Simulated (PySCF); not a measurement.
# C10H14B3N3, a rigid stack of rings: interaction energy, part 2 of 3

PySCF 2.14.0. Atoms count from 0, parts from 1. Earlier steps stand in the parts before.

### Step 4. Interaction energy: parallel, height 3.4, slip 0 Å, twist 30°

Job settings and geometry (Å):

```
{"job": {"kind": "inter", "xc": "BLYP", "basis": "def2-SVP", "disp": "d3bj"}, "charge": 0, "multiplicity": 1, "parts": [{"atoms": "0-11", "charge": 0, "multiplicity": 1}, {"atoms": "12-29", "charge": 0, "multiplicity": 1}]}
B      0.528711    -1.337690     0.000062
N      1.379644    -0.204546     0.000304
B      0.894212     1.126758    -0.000359
N     -0.512534     1.296634     0.000070
B     -1.423158     0.211027     0.000288
N     -0.866874    -1.092184    -0.000364
H      0.959727    -2.431094     0.000389
H      2.377133    -0.352595     0.000177
H      1.624236     2.047748     0.000191
H     -0.882833     2.234452    -0.000819
H     -2.585679     0.383398    -0.001025
H     -1.493224    -1.882452    -0.001138
C      2.312366     1.335425     3.400909
C      2.186094    -0.050439     3.404228
C      0.829170    -0.379902     3.401069
C      0.303607    -1.657912     3.398681
C     -1.028498    -2.045991     3.396471
C     -2.166307    -1.250863     3.400814
C     -2.286474     0.131999     3.404085
C     -1.284212     1.091444     3.400104
C      0.085347     0.907798     3.397459
C      1.048907     1.918442     3.396179
H      3.244042     1.874035     3.401771
H      2.995335    -0.757761     3.409469
H      1.033939    -2.460327     3.398366
H     -1.206615    -3.114647     3.392729
H     -3.105606    -1.792752     3.401564
H     -3.301246     0.511759     3.408835
H     -1.613955     2.125055     3.399461
H      0.840982     2.972844     3.392576
```

Level: BLYP-D3(BJ)/def2-SVP interaction energy, counterpoise and uncorrected, gas phase.

What it wrote:

```text
part 1, own basis, geometry of the cluster: E = -242.3807428289 (as before)

part 2, own basis, geometry of the cluster
coarse grid: 15824 points
cycle   1  E = -385.1803677725  dE =  1.436e+00  |g| = 5.743e-01  |ddm| = 6.179e+00
cycle   2  E = -384.9831227127  dE =  1.972e-01  |g| = 9.670e-01  |ddm| = 2.233e+00
cycle   3  E = -385.1941172934  dE = -2.110e-01  |g| = 4.959e-01  |ddm| = 1.875e+00
cycle   4  E = -385.2845051117  dE = -9.039e-02  |g| = 6.429e-02  |ddm| = 7.387e-01
cycle   5  E = -385.2851965785  dE = -6.915e-04  |g| = 4.530e-02  |ddm| = 1.541e-01
cycle   6  E = -385.2856987758  dE = -5.022e-04  |g| = 1.226e-02  |ddm| = 6.183e-02
cycle   7  E = -385.2857397068  dE = -4.093e-05  |g| = 3.779e-03  |ddm| = 2.079e-02
cycle   8  E = -385.2857433821  dE = -3.675e-06  |g| = 8.410e-04  |ddm| = 5.199e-03
final grid: 155056 points
cycle   9  E = -385.3812856142  dE = -6.044e-05  |g| = 8.685e-03  |ddm| = 8.532e-02
cycle  10  E = -385.3812683770  dE =  1.724e-05  |g| = 1.168e-02  |ddm| = 3.110e-02
cycle  11  E = -385.3813066433  dE = -3.827e-05  |g| = 1.992e-03  |ddm| = 1.954e-02
cycle  12  E = -385.3813076667  dE = -1.023e-06  |g| = 6.576e-04  |ddm| = 3.080e-03
cycle  13  E = -385.3813077587  dE = -9.203e-08  |g| = 4.159e-04  |ddm| = 1.365e-03
cycle  14  E = -385.3813078163  dE = -5.761e-08  |g| = 9.001e-05  |ddm| = 6.201e-04
cycle  15  E = -385.3813078183  dE = -2.000e-09  |g| = 5.157e-05  |ddm| = 1.903e-04
cycle  16  E = -385.3813078191  dE = -8.415e-10  |g| = 8.828e-06  |ddm| = 7.394e-05
converged SCF energy = -385.3813078191

part 1, own basis, relaxed alone: E = -242.3807442699 (as before)

part 2, own basis, relaxed alone: E = -385.3812944376 (as before)

cluster
final grid: 253888 points
cycle   1  E = -627.7563305405  dE = -5.995e-03  |g| = 2.973e-02  |ddm| = 9.213e-01
cycle   2  E = -627.7554976346  dE =  8.329e-04  |g| = 6.217e-02  |ddm| = 1.391e-01
cycle   3  E = -627.7564955452  dE = -9.979e-04  |g| = 1.588e-02  |ddm| = 9.895e-02
cycle   4  E = -627.7565711366  dE = -7.559e-05  |g| = 5.446e-03  |ddm| = 2.520e-02
cycle   5  E = -627.7565809369  dE = -9.800e-06  |g| = 1.078e-03  |ddm| = 8.029e-03
cycle   6  E = -627.7565812450  dE = -3.081e-07  |g| = 4.059e-04  |ddm| = 1.787e-03
cycle   7  E = -627.7565812835  dE = -3.853e-08  |g| = 1.455e-04  |ddm| = 6.619e-04
cycle   8  E = -627.7565812885  dE = -4.947e-09  |g| = 7.614e-05  |ddm| = 2.913e-04
cycle   9  E = -627.7565812903  dE = -1.797e-09  |g| = 1.164e-05  |ddm| = 1.211e-04
cycle  10  E = -627.7565812903  dE = -2.206e-11  |g| = 7.351e-06  |ddm| = 2.090e-05
converged SCF energy = -627.7565812903

part 1 in the basis of the cluster
final grid: 253888 points
cycle   1  E = -242.3830033762  dE = -2.272e-03  |g| = 4.533e-03  |ddm| = 5.771e-01
cycle   2  E = -242.3829964804  dE =  6.896e-06  |g| = 7.595e-03  |ddm| = 1.516e-02
cycle   3  E = -242.3830097510  dE = -1.327e-05  |g| = 9.685e-04  |ddm| = 7.183e-03
cycle   4  E = -242.3830099543  dE = -2.033e-07  |g| = 3.677e-04  |ddm| = 1.341e-03
cycle   5  E = -242.3830099887  dE = -3.443e-08  |g| = 6.242e-05  |ddm| = 3.905e-04
cycle   6  E = -242.3830099892  dE = -5.241e-10  |g| = 4.247e-05  |ddm| = 7.601e-05
cycle   7  E = -242.3830099896  dE = -4.087e-10  |g| = 3.915e-06  |ddm| = 3.407e-05
converged SCF energy = -242.3830099896

part 2 in the basis of the cluster
final grid: 253888 points
cycle   1  E = -385.3835220233  dE = -2.203e-03  |g| = 4.736e-03  |ddm| = 3.637e-01
cycle   2  E = -385.3835170730  dE =  4.950e-06  |g| = 6.543e-03  |ddm| = 2.412e-02
cycle   3  E = -385.3835279190  dE = -1.085e-05  |g| = 2.345e-03  |ddm| = 1.318e-02
cycle   4  E = -385.3835294226  dE = -1.504e-06  |g| = 9.554e-04  |ddm| = 4.190e-03
cycle   5  E = -385.3835296391  dE = -2.166e-07  |g| = 6.011e-04  |ddm| = 2.005e-03
cycle   6  E = -385.3835297519  dE = -1.127e-07  |g| = 9.195e-05  |ddm| = 8.294e-04
cycle   7  E = -385.3835297538  dE = -1.940e-09  |g| = 3.808e-05  |ddm| = 1.792e-04
cycle   8  E = -385.3835297542  dE = -3.723e-10  |g| = 1.044e-05  |ddm| = 5.654e-05
converged SCF energy = -385.3835297542

Interaction energy (kcal/mol)
  counterpoise       -5.225
  uncorrected        -8.042
  dispersion part   -11.474
  deformation        -0.007
  binding            -5.232

Decomposition of the uncorrected value (kcal/mol)
  electrostatic      -1.883
  Pauli               9.234
  orbital            -3.919
  dispersion        -11.474

Charge of each part in the cluster: -0.016 0.016
```

Wall time 6.2 min (1 thread of Intel Xeon at 2.50GHz, shared host); peak memory 0.79 GiB.

Counterpoise interaction energy: -5.22 kcal/mol.

### Step 5. Interaction energy: parallel, height 3.4, slip 0 Å, twist 60°

Job settings and geometry (Å):

```
{"job": {"kind": "inter", "xc": "BLYP", "basis": "def2-SVP", "disp": "d3bj"}, "charge": 0, "multiplicity": 1, "parts": [{"atoms": "0-11", "charge": 0, "multiplicity": 1}, {"atoms": "12-29", "charge": 0, "multiplicity": 1}]}
B      0.528711    -1.337690     0.000062
N      1.379644    -0.204546     0.000304
B      0.894212     1.126758    -0.000359
N     -0.512534     1.296634     0.000070
B     -1.423158     0.211027     0.000288
N     -0.866874    -1.092184    -0.000364
H      0.959727    -2.431094     0.000389
H      2.377133    -0.352595     0.000177
H      1.624236     2.047748     0.000191
H     -0.882833     2.234452    -0.000819
H     -2.585679     0.383398    -0.001025
H     -1.493224    -1.882452    -0.001138
C      1.334855     2.312695     3.400909
C      1.918432     1.049366     3.404228
C      0.908033     0.085580     3.401069
C      1.091887    -1.283990     3.398681
C      0.132290    -2.286130     3.396471
C     -1.250645    -2.166433     3.400814
C     -2.046144    -1.028923     3.404085
C     -1.657882     0.303112     3.400104
C     -0.379987     0.828850     3.397459
C     -0.050841     2.185873     3.396179
H      1.872406     3.244983     3.401771
H      2.972917     0.841427     3.409469
H      2.125580    -1.613736     3.398366
H      0.512364    -3.300671     3.392729
H     -1.793158    -3.105371     3.401564
H     -3.114842    -1.207426     3.408835
H     -2.460254     1.033374     3.399461
H     -0.758111     2.995050     3.392576
```

Method: BLYP-D3(BJ)/def2-SVP interaction energy, counterpoise and uncorrected, gas phase.

What it wrote:

```text
part 1, own basis, geometry of the cluster: E = -242.3807428289 (as before)

part 2, own basis, geometry of the cluster
coarse grid: 15824 points
cycle   1  E = -385.1803654675  dE =  1.436e+00  |g| = 5.743e-01  |ddm| = 6.179e+00
cycle   2  E = -384.9831200498  dE =  1.972e-01  |g| = 9.670e-01  |ddm| = 2.233e+00
cycle   3  E = -385.1941149311  dE = -2.110e-01  |g| = 4.959e-01  |ddm| = 1.875e+00
cycle   4  E = -385.2845029174  dE = -9.039e-02  |g| = 6.429e-02  |ddm| = 7.387e-01
cycle   5  E = -385.2851943951  dE = -6.915e-04  |g| = 4.530e-02  |ddm| = 1.541e-01
cycle   6  E = -385.2856966188  dE = -5.022e-04  |g| = 1.226e-02  |ddm| = 6.183e-02
cycle   7  E = -385.2857375499  dE = -4.093e-05  |g| = 3.781e-03  |ddm| = 2.079e-02
cycle   8  E = -385.2857412297  dE = -3.680e-06  |g| = 8.424e-04  |ddm| = 5.205e-03
final grid: 155056 points
cycle   9  E = -385.3812855471  dE = -6.038e-05  |g| = 8.692e-03  |ddm| = 8.529e-02
cycle  10  E = -385.3812679446  dE =  1.760e-05  |g| = 1.173e-02  |ddm| = 3.118e-02
cycle  11  E = -385.3813064269  dE = -3.848e-05  |g| = 2.127e-03  |ddm| = 1.970e-02
cycle  12  E = -385.3813076491  dE = -1.222e-06  |g| = 6.441e-04  |ddm| = 3.310e-03
cycle  13  E = -385.3813077348  dE = -8.570e-08  |g| = 4.156e-04  |ddm| = 1.357e-03
cycle  14  E = -385.3813077914  dE = -5.657e-08  |g| = 1.038e-04  |ddm| = 6.327e-04
cycle  15  E = -385.3813077944  dE = -3.061e-09  |g| = 4.886e-05  |ddm| = 2.019e-04
cycle  16  E = -385.3813077952  dE = -7.383e-10  |g| = 8.782e-06  |ddm| = 6.831e-05
converged SCF energy = -385.3813077952

part 1, own basis, relaxed alone: E = -242.3807442699 (as before)

part 2, own basis, relaxed alone: E = -385.3812944376 (as before)

cluster
final grid: 253888 points
cycle   1  E = -627.7561470671  dE = -5.845e-03  |g| = 2.995e-02  |ddm| = 8.556e-01
cycle   2  E = -627.7552330664  dE =  9.140e-04  |g| = 6.388e-02  |ddm| = 1.398e-01
cycle   3  E = -627.7562898445  dE = -1.057e-03  |g| = 1.816e-02  |ddm| = 1.017e-01
cycle   4  E = -627.7563938824  dE = -1.040e-04  |g| = 5.407e-03  |ddm| = 2.796e-02
cycle   5  E = -627.7564033282  dE = -9.446e-06  |g| = 9.804e-04  |ddm| = 7.798e-03
cycle   6  E = -627.7564035781  dE = -2.499e-07  |g| = 3.703e-04  |ddm| = 1.630e-03
cycle   7  E = -627.7564036098  dE = -3.169e-08  |g| = 1.121e-04  |ddm| = 5.579e-04
cycle   8  E = -627.7564036122  dE = -2.389e-09  |g| = 6.465e-05  |ddm| = 2.219e-04
cycle   9  E = -627.7564036135  dE = -1.300e-09  |g| = 1.357e-05  |ddm| = 1.082e-04
cycle  10  E = -627.7564036135  dE = -4.297e-11  |g| = 7.419e-06  |ddm| = 2.484e-05
converged SCF energy = -627.7564036135

part 1 in the basis of the cluster
final grid: 253888 points
cycle   1  E = -242.3829615486  dE = -2.227e-03  |g| = 4.420e-03  |ddm| = 5.333e-01
cycle   2  E = -242.3829547448  dE =  6.804e-06  |g| = 7.450e-03  |ddm| = 1.444e-02
cycle   3  E = -242.3829675194  dE = -1.277e-05  |g| = 9.340e-04  |ddm| = 6.991e-03
cycle   4  E = -242.3829677110  dE = -1.916e-07  |g| = 3.467e-04  |ddm| = 1.276e-03
cycle   5  E = -242.3829677417  dE = -3.068e-08  |g| = 5.232e-05  |ddm| = 3.669e-04
cycle   6  E = -242.3829677420  dE = -3.603e-10  |g| = 3.701e-05  |ddm| = 6.431e-05
cycle   7  E = -242.3829677423  dE = -3.053e-10  |g| = 4.001e-06  |ddm| = 2.947e-05
converged SCF energy = -242.3829677423

part 2 in the basis of the cluster
final grid: 253888 points
cycle   1  E = -385.3835303161  dE = -2.210e-03  |g| = 4.678e-03  |ddm| = 3.764e-01
cycle   2  E = -385.3835256909  dE =  4.625e-06  |g| = 6.405e-03  |ddm| = 2.345e-02
cycle   3  E = -385.3835361130  dE = -1.042e-05  |g| = 2.269e-03  |ddm| = 1.287e-02
cycle   4  E = -385.3835375137  dE = -1.401e-06  |g| = 9.345e-04  |ddm| = 4.065e-03
cycle   5  E = -385.3835377243  dE = -2.106e-07  |g| = 5.811e-04  |ddm| = 1.954e-03
cycle   6  E = -385.3835378293  dE = -1.050e-07  |g| = 8.880e-05  |ddm| = 8.006e-04
cycle   7  E = -385.3835378311  dE = -1.803e-09  |g| = 3.650e-05  |ddm| = 1.715e-04
cycle   8  E = -385.3835378314  dE = -3.440e-10  |g| = 9.656e-06  |ddm| = 5.413e-05
converged SCF energy = -385.3835378314

Interaction energy (kcal/mol)
  counterpoise       -5.138
  uncorrected        -7.930
  dispersion part   -11.477
  deformation        -0.007
  binding            -5.145

Decomposition of the uncorrected value (kcal/mol)
  electrostatic      -1.855
  Pauli               9.230
  orbital            -3.829
  dispersion        -11.477

Charge of each part in the cluster: -0.015 0.015
```

Run time: 5.7 min. Hardware: 1 thread of Intel Xeon at 2.50GHz, shared host; peak memory 0.8 GiB.

Counterpoise interaction energy: -5.14 kcal/mol.

### Step 6. Interaction energy: parallel, height 3.4, slip 1.5 Å, twist 90°

Job settings and geometry (Å):

```
{"job": {"kind": "inter", "xc": "BLYP", "basis": "def2-SVP", "disp": "d3bj"}, "charge": 0, "multiplicity": 1, "parts": [{"atoms": "0-11", "charge": 0, "multiplicity": 1}, {"atoms": "12-29", "charge": 0, "multiplicity": 1}]}
B      0.528711    -1.337690     0.000062
N      1.379644    -0.204546     0.000304
B      0.894212     1.126758    -0.000359
N     -0.512534     1.296634     0.000070
B     -1.423158     0.211027     0.000288
N     -0.866874    -1.092184    -0.000364
H      0.959727    -2.431094     0.000389
H      2.377133    -0.352595     0.000177
H      1.624236     2.047748     0.000191
H     -0.882833     2.234452    -0.000819
H     -2.585679     0.383398    -0.001025
H     -1.493224    -1.882452    -0.001138
C      1.499671     2.670281     3.400909
C      2.636728     1.867994     3.404228
C      2.243590     0.528131     3.401069
C      3.087597    -0.566025     3.398681
C      2.757631    -1.913701     3.396471
C      1.500126    -2.501509     3.400814
C      0.242448    -1.914145     3.404085
C     -0.087324    -0.566438     3.400104
C      0.756497     0.527811     3.397459
C      0.363034     1.867601     3.396179
H      1.499060     3.746440     3.401771
H      3.653908     2.215156     3.409469
H      4.147675    -0.334746     3.398366
H      3.594056    -2.602282     3.392729
H      1.499765    -3.585909     3.401564
H     -0.593820    -2.603083     3.408835
H     -1.147329    -0.335199     3.399461
H     -0.654068     2.214734     3.392576
```

With the program's defaults for keys left out, this is: BLYP-D3(BJ)/def2-SVP interaction energy, counterpoise and uncorrected, gas phase.

What it wrote:

```text
part 1, own basis, geometry of the cluster: E = -242.3807428289 (as before)

part 2, own basis, geometry of the cluster
coarse grid: 15824 points
cycle   1  E = -385.1793362525  dE =  1.436e+00  |g| = 5.746e-01  |ddm| = 6.171e+00
cycle   2  E = -384.9809146097  dE =  1.984e-01  |g| = 9.689e-01  |ddm| = 2.235e+00
cycle   3  E = -385.1926263454  dE = -2.117e-01  |g| = 4.974e-01  |ddm| = 1.877e+00
cycle   4  E = -385.2836019385  dE = -9.098e-02  |g| = 6.450e-02  |ddm| = 7.407e-01
cycle   5  E = -385.2842916239  dE = -6.897e-04  |g| = 4.566e-02  |ddm| = 1.543e-01
cycle   6  E = -385.2848026710  dE = -5.110e-04  |g| = 1.231e-02  |ddm| = 6.231e-02
cycle   7  E = -385.2848438998  dE = -4.123e-05  |g| = 3.873e-03  |ddm| = 2.104e-02
cycle   8  E = -385.2848477738  dE = -3.874e-06  |g| = 8.443e-04  |ddm| = 5.312e-03
final grid: 155056 points
cycle   9  E = -385.3812616676  dE = -6.568e-05  |g| = 8.845e-03  |ddm| = 9.996e-02
cycle  10  E = -385.3812399010  dE =  2.177e-05  |g| = 1.248e-02  |ddm| = 3.097e-02
cycle  11  E = -385.3812816604  dE = -4.176e-05  |g| = 3.131e-03  |ddm| = 1.972e-02
cycle  12  E = -385.3812843662  dE = -2.706e-06  |g| = 9.255e-04  |ddm| = 4.549e-03
cycle  13  E = -385.3812846288  dE = -2.625e-07  |g| = 3.974e-04  |ddm| = 1.718e-03
cycle  14  E = -385.3812846815  dE = -5.272e-08  |g| = 6.420e-05  |ddm| = 6.450e-04
cycle  15  E = -385.3812846821  dE = -6.515e-10  |g| = 4.320e-05  |ddm| = 1.422e-04
cycle  16  E = -385.3812846826  dE = -4.877e-10  |g| = 6.176e-06  |ddm| = 5.520e-05
converged SCF energy = -385.3812846826

part 1, own basis, relaxed alone: E = -242.3807442699 (as before)

part 2, own basis, relaxed alone: E = -385.3812944376 (as before)

cluster
final grid: 253888 points
cycle   1  E = -627.7573805104  dE = -4.796e-03  |g| = 2.981e-02  |ddm| = 8.146e-01
cycle   2  E = -627.7559926096  dE =  1.388e-03  |g| = 7.298e-02  |ddm| = 1.499e-01
cycle   3  E = -627.7575858186  dE = -1.593e-03  |g| = 1.464e-02  |ddm| = 1.119e-01
cycle   4  E = -627.7576502225  dE = -6.440e-05  |g| = 4.811e-03  |ddm| = 2.367e-02
cycle   5  E = -627.7576572003  dE = -6.978e-06  |g| = 1.709e-03  |ddm| = 7.902e-03
cycle   6  E = -627.7576581486  dE = -9.483e-07  |g| = 4.825e-04  |ddm| = 2.730e-03
cycle   7  E = -627.7576582068  dE = -5.821e-08  |g| = 1.114e-04  |ddm| = 6.024e-04
cycle   8  E = -627.7576582094  dE = -2.571e-09  |g| = 5.416e-05  |ddm| = 1.788e-04
cycle   9  E = -627.7576582101  dE = -7.201e-10  |g| = 1.353e-05  |ddm| = 8.493e-05
converged SCF energy = -627.7576582101

part 1 in the basis of the cluster
final grid: 253888 points
cycle   1  E = -242.3825318281  dE = -1.800e-03  |g| = 3.613e-03  |ddm| = 4.919e-01
cycle   2  E = -242.3825276137  dE =  4.214e-06  |g| = 6.026e-03  |ddm| = 1.164e-02
cycle   3  E = -242.3825359087  dE = -8.295e-06  |g| = 7.977e-04  |ddm| = 5.657e-03
cycle   4  E = -242.3825360429  dE = -1.341e-07  |g| = 3.333e-04  |ddm| = 1.108e-03
cycle   5  E = -242.3825360681  dE = -2.527e-08  |g| = 1.321e-04  |ddm| = 3.801e-04
cycle   6  E = -242.3825360720  dE = -3.819e-09  |g| = 3.406e-05  |ddm| = 1.222e-04
cycle   7  E = -242.3825360722  dE = -2.743e-10  |g| = 3.653e-06  |ddm| = 3.032e-05
converged SCF energy = -242.3825360722

part 2 in the basis of the cluster
final grid: 253888 points
cycle   1  E = -385.3832211323  dE = -1.950e-03  |g| = 4.510e-03  |ddm| = 3.397e-01
cycle   2  E = -385.3832152670  dE =  5.865e-06  |g| = 6.549e-03  |ddm| = 2.353e-02
cycle   3  E = -385.3832257778  dE = -1.051e-05  |g| = 2.570e-03  |ddm| = 1.312e-02
cycle   4  E = -385.3832277615  dE = -1.984e-06  |g| = 8.868e-04  |ddm| = 4.398e-03
cycle   5  E = -385.3832279438  dE = -1.823e-07  |g| = 5.567e-04  |ddm| = 1.890e-03
cycle   6  E = -385.3832280389  dE = -9.507e-08  |g| = 1.207e-04  |ddm| = 7.899e-04
cycle   7  E = -385.3832280421  dE = -3.231e-09  |g| = 5.695e-05  |ddm| = 2.298e-04
cycle   8  E = -385.3832280432  dE = -1.027e-09  |g| = 1.461e-05  |ddm| = 1.027e-04
cycle   9  E = -385.3832280432  dE = -5.286e-11  |g| = 6.021e-06  |ddm| = 2.602e-05
converged SCF energy = -385.3832280432

Interaction energy (kcal/mol)
  counterpoise       -4.804
  uncorrected        -7.165
  dispersion part    -9.890
  deformation         0.007
  binding            -4.797

Decomposition of the uncorrected value (kcal/mol)
  electrostatic      -1.390
  Pauli               7.299
  orbital            -3.184
  dispersion         -9.890

Charge of each part in the cluster: -0.005 0.005
```

Wall time 5 min (1 thread of Intel Xeon at 2.50GHz, shared host); peak memory 0.8 GiB.

In short: -4.80 kcal/mol with counterpoise, basis-set superposition error 2.36.

(Continued in part 3 of 3.)
